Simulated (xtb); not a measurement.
**Ge2NH6 (SMILES [GeH3][N][GeH3]) at GFN2-xTB**

Aim: the charge distribution of Ge2NH6. 

The calculation is run with xtb 6.7.1.

4 further runs of the same task are left out: 4 set aside as unsound or not needed.

## (1) The molecule

Ge2NH6 has 9 atoms, charge 0, and is taken as a doublet. As SMILES, `[GeH3][N][GeH3]`. Geometry: a GFN2-xTB relaxation, a rough one for these elements and not checked as a minimum.

Bond lengths: Ge1–N2 1.753 Å, N2–Ge3 1.754 Å, Ge1–H4 1.502 Å, Ge1–H5 1.501 Å, Ge1–H6 1.502 Å, Ge3–H7 1.500 Å, Ge3–H8 1.502 Å, Ge3–H9 1.504 Å. Some angles: Ge1–N2–Ge3 173.3°, N2–Ge1–H4 109.4°, N2–Ge1–H5 108.2°, N2–Ge1–H6 109.4°, N2–Ge3–H7 108.5°, N2–Ge3–H8 109.2°, N2–Ge3–H9 109.5°, H4–Ge1–H5 109.9°, H4–Ge1–H6 110.0°, H5–Ge1–H6 110.0°.

## (2) The charge distribution at GFN2-xTB

The input, mol.coord:

```
$coord
     -1.571968676770      2.263003726023     -1.832883162797  ge
      0.171171392369      0.048376988790     -0.090404497802  n
      1.583118060905     -2.257863670964      1.826363607667  ge
     -3.424675066614      0.903421368400     -3.499394837582  h
      0.237973210874      3.758703056403     -3.422879826796  h
     -2.954246645150      3.989778766922     -0.052969023273  h
      4.384769321492     -2.190967366152      1.396318633486  h
      0.562628159085     -4.810656898199      1.121061126173  h
      1.011211346548     -1.703777073963      4.554806878185  h
$end
```

Started as:

```bash
$ xtb mol.coord --etemp 300 --fod -u 1 > run.log
```

The log of the run:

```text
* xtb version 6.7.1
   ID    Z sym.   atoms
    1   32 ge     1, 3
    2    7 n      2
    3    1 h      4-9

           -------------------------------------------------
          |                Calculation Setup                |
           -------------------------------------------------

          program call               : xtb mol.coord --etemp 300 --fod -u 1
          coordinate file            : mol.coord
          omp threads                :                     1

           -------------------------------------------------
          |                 G F N 2 - x T B                 |
           -------------------------------------------------

      * Hamiltonian:
        H0-scaling (s, p, d)           1.850000    2.230000    2.230000
        zeta-weighting                 0.500000
      * Dispersion:
        s8                             2.700000
        a1                             0.520000
        a2                             5.000000
        s9                             5.000000
      * Repulsion:
        kExp                           1.500000    1.000000
        rExp                           1.000000
      * Coulomb:
        alpha                          2.000000
        third order                    shell-resolved
        anisotropic                    true
        a3                             3.000000
        a5                             4.000000
        cn-shift                       1.200000
        cn-exp                         4.000000
        max-rad                        5.000000

          ...................................................
          :                      SETUP                      :
          :.................................................:
          :  # basis functions                  30          :
          :  # atomic orbitals                  28          :
          :  # shells                           14          :
          :  # electrons                        19          :
          :  max. iterations                   250          :
          :  Hamiltonian                  GFN2-xTB          :
          :  restarted?                      false          :
          :  GBSA solvation                  false          :
          :  PC potential                    false          :
          :  electronic temp.          300.0000000     K    :
          :  accuracy                    1.0000000          :
          :  -> integral cutoff          0.2500000E+02      :
          :  -> integral neglect         0.1000000E-07      :
          :  -> SCF convergence          0.1000000E-05 Eh   :
          :  -> wf. convergence          0.1000000E-03 e    :
          :  Broyden damping             0.4000000          :
          :  net charge                          0          :
          :  unpaired electrons                  1          :
          ...................................................

 iter      E             dE          RMSdq      gap      omega  full diag
   1     -9.5952716 -0.959527E+01  0.393E+00    4.59       0.0  T
   2     -9.6568097 -0.615381E-01  0.605E+00    7.63       1.0  T
   3     -9.7873953 -0.130586E+00  0.379E+00    6.93       1.0  T
   4     -9.7804971  0.689827E-02  0.209E+00    7.00       1.0  T
   5     -9.8042576 -0.237606E-01  0.910E-01    6.66       1.0  T
   6     -9.8061821 -0.192448E-02  0.421E-01    6.59       1.0  T
   7     -9.8064713 -0.289177E-03  0.218E-01    6.57       1.0  T
   8     -9.8065079 -0.365811E-04  0.127E-01    6.55       1.0  T
   9     -9.8065258 -0.178872E-04  0.751E-02    6.55       1.0  T
  10     -9.8065344 -0.865086E-05  0.209E-02    6.55       1.6  T
  11     -9.8065349 -0.545556E-06  0.124E-02    6.54       2.7  T
  12     -9.8065352 -0.205158E-06  0.654E-03    6.55       5.1  T
  13     -9.8065352 -0.531095E-07  0.389E-04    6.55      85.7  T
  14     -9.8065352  0.126839E-09  0.365E-04    6.55      91.4  T

   *** convergence criteria satisfied after 14 iterations ***

         #    Occupation            Energy/Eh            Energy/eV
      -------------------------------------------------------------
         1        2.0000           -0.6372471             -17.3404
       ...           ...                  ...                  ...
         4        2.0000           -0.4560699             -12.4103
         5        2.0000           -0.4559673             -12.4075
         6        2.0000           -0.4500702             -12.2470
         7        2.0000           -0.4429224             -12.0525
         8        2.0000           -0.4421920             -12.0327
         9        1.5086           -0.3818174             -10.3898
        10        1.4914           -0.3817524             -10.3880 (HOMO)
        11                         -0.1412163              -3.8427 (LUMO)
        12                         -0.1172076              -3.1894
        13                         -0.1150413              -3.1304
        14                         -0.0941830              -2.5628
        15                         -0.0937635              -2.5514
       ...                                ...                  ...
        28                          1.2118022              32.9748
      -------------------------------------------------------------
                  HL-Gap            0.2405361 Eh            6.5453 eV
             Fermi-level           -0.3216346 Eh           -8.7521 eV

 SCC (total)                   0 d,  0 h,  0 min,  0.006 sec
 SCC setup                      ...        0 min,  0.000 sec (  1.498%)
 Dispersion                     ...        0 min,  0.000 sec (  0.754%)
 classical contributions        ...        0 min,  0.000 sec (  0.336%)
 integral evaluation            ...        0 min,  0.001 sec ( 15.741%)
 iterations                     ...        0 min,  0.003 sec ( 54.924%)
 molecular gradient             ...        0 min,  0.001 sec ( 24.774%)
 printout                       ...        0 min,  0.000 sec (  1.649%)

         :::::::::::::::::::::::::::::::::::::::::::::::::::::
         ::                     SUMMARY                     ::
         :::::::::::::::::::::::::::::::::::::::::::::::::::::
         :: total energy              -9.745449800893 Eh    ::
         :: gradient norm              0.000897725058 Eh/a0 ::
         :: HOMO-LUMO gap              6.545321009766 eV    ::
         ::.................................................::
         :: SCC energy                -9.806531759116 Eh    ::
         :: -> isotropic ES            0.004655904455 Eh    ::
         :: -> anisotropic ES          0.001088126811 Eh    ::
         :: -> anisotropic XC          0.002405995908 Eh    ::
         :: -> dispersion             -0.004499843920 Eh    ::
         :: repulsion energy           0.061081958223 Eh    ::
         :: add. restraining           0.000000000000 Eh    ::
         :: total charge              -0.000000000000 e     ::
         :::::::::::::::::::::::::::::::::::::::::::::::::::::

           -------------------------------------------------
          |                Property Printout                |
           -------------------------------------------------

    * Orbital Energies and Occupations

         #    Occupation            Energy/Eh            Energy/eV
      -------------------------------------------------------------
         1        2.0000           -0.6372471             -17.3404
         2        2.0000           -0.6348780             -17.2759
         3        2.0000           -0.5330732             -14.5057
         4        2.0000           -0.4560699             -12.4103
         5        2.0000           -0.4559673             -12.4075
         6        2.0000           -0.4500702             -12.2470
         7        2.0000           -0.4429224             -12.0525
         8        2.0000           -0.4421920             -12.0327
         9        1.5086           -0.3818174             -10.3898
        10        1.4914           -0.3817524             -10.3880 (HOMO)
        11                         -0.1412163              -3.8427 (LUMO)
        12                         -0.1172076              -3.1894
        13                         -0.1150413              -3.1304
        14                         -0.0941830              -2.5628
        15                         -0.0937635              -2.5514
        16                         -0.0894906              -2.4352
        17                         -0.0109984              -0.2993
        18                          0.0290483               0.7904
        19                          0.0325331               0.8853
        20                          0.0745963               2.0299
        21                          0.0782357               2.1289
       ...                                ...                  ...
        28                          1.2118022              32.9748
      -------------------------------------------------------------
                  HL-Gap            0.2405361 Eh            6.5453 eV
             Fermi-level           -0.3216346 Eh           -8.7521 eV

     #   Z          covCN         q      C6AA      α(0)
     1  32 ge       3.662     0.152   168.907    23.343
     2   7 n        1.670    -0.278    27.873     7.796
     3  32 ge       3.662     0.153   168.905    23.343
     4   1 h        0.937    -0.004     3.132     2.767
     5   1 h        0.938    -0.004     3.128     2.765
     6   1 h        0.937    -0.005     3.135     2.768
     7   1 h        0.938    -0.004     3.125     2.764
     8   1 h        0.937    -0.005     3.135     2.768
     9   1 h        0.937    -0.005     3.143     2.772

 Mol. C6AA /au·bohr⁶  :       1743.191379
 Mol. C8AA /au·bohr⁸  :      96371.912450
 Mol. α(0) /au        :         71.087204

NFOD :     0.9829

 Loewdin FODpop      n(s)   n(p)   n(d)
     1ge    0.0868   0.000  0.005  0.082
     2n     0.6323   0.000  0.632  0.000
     3ge    0.0868   0.000  0.005  0.082
     4h     0.0302   0.030  0.000  0.000
     5h     0.0278   0.028  0.000  0.000
     6h     0.0305   0.030  0.000  0.000
     7h     0.0276   0.028  0.000  0.000
     8h     0.0303   0.030  0.000  0.000
     9h     0.0305   0.031  0.000  0.000

Wiberg/Mayer (AO) data.
largest (>0.10) Wiberg bond orders for each atom

 ---------------------------------------------------------------------------
     #   Z sym  total        # sym  WBO       # sym  WBO       # sym  WBO
 ---------------------------------------------------------------------------
     1  32 ge   3.646 --     2 n    1.170     5 h    0.819     4 h    0.817
                             6 h    0.816
     2   7 n    2.628 --     1 ge   1.170     3 ge   1.170
     3  32 ge   3.646 --     2 n    1.170     7 h    0.819     8 h    0.816
                             9 h    0.816
     4   1 h    0.963 --     1 ge   0.817
     5   1 h    0.966 --     1 ge   0.819
     6   1 h    0.962 --     1 ge   0.816
     7   1 h    0.966 --     3 ge   0.819
     8   1 h    0.963 --     3 ge   0.816
     9   1 h    0.962 --     3 ge   0.816
 ---------------------------------------------------------------------------

Topologies differ in total number of bonds
Writing topology from bond orders to xtbtopo.mol

molecular dipole:
                 x           y           z       tot (Debye)
 q only:       -0.044      -0.012       0.021
   full:       -0.075      -0.019       0.037       0.218
molecular quadrupole (traceless):
                xx          xy          yy          xz          yz          zz
 q only:       -0.466      -1.451       0.596       1.178      -1.676      -0.130
  q+dip:       -0.184      -0.620       0.237       0.507      -0.681      -0.053
   full:       -0.397      -1.207       0.500       0.989      -1.361      -0.103

 cube_pthr     :   0.050
 cube_step     :   0.400
 cube_boundoffset     :   3.000
 non-zero P (%):   3.011   nmat:      14
 Grid Boundaries (x y z) :
   7.3847693214919996        6.9897787669220000        7.5548068781850004
  -6.4246750666140002       -7.8106568981990003       -6.4993948375819999
 Total # of points       47880
 writing fod.cub
 N    (numint) :  0.655
cpu  time for cube

           -------------------------------------------------
          | TOTAL ENERGY               -9.745449800893 Eh   |
          | GRADIENT NORM               0.000897725058 Eh/α |
          | HOMO-LUMO GAP               6.545321009766 eV   |
           -------------------------------------------------

------------------------------------------------------------------------
------------------------------------------------------------------------
 total:
 * wall-time:     0 d,  0 h,  0 min,  0.109 sec
 *  cpu-time:     0 d,  0 h,  0 min,  0.102 sec
 * ratio c/w:     0.932 speedup
 SCF:
 * wall-time:     0 d,  0 h,  0 min,  0.006 sec
 *  cpu-time:     0 d,  0 h,  0 min,  0.006 sec
 * ratio c/w:     1.000 speedup
```

Standard error:

```text
normal termination of xtb
```

It also wrote fod:

```text
0.08681007
    0.63230233
    0.08679433
    0.03021310
    0.02783967
    0.03047021
    0.02762073
    0.03030693
    0.03053245
```

It took 0.14 s on 1 thread of AMD EPYC 7R43 (Zen 3), shared host.

Atomic charges (e):

```csv
atom,Mulliken
Ge1,+0.152
N2,-0.279
Ge3,+0.153
H4,-0.004
H5,-0.004
H6,-0.005
H7,-0.004
H8,-0.005
H9,-0.005
```

## (3) Outcome

Level: GFN2-xTB.

| quantity | value |
| --- | --- |
| total energy | -9.74545 Eh |
| dipole moment | 0.22 D |
| HOMO energy (partly filled) | -10.39 eV |
| LUMO energy | -3.84 eV |
| dispersion energy | -11.81 kJ/mol |
| mean polarisability (D4 model) | 71.1 bohr³ |

Mulliken charges run from -0.28 on N2 to +0.15 on Ge3.
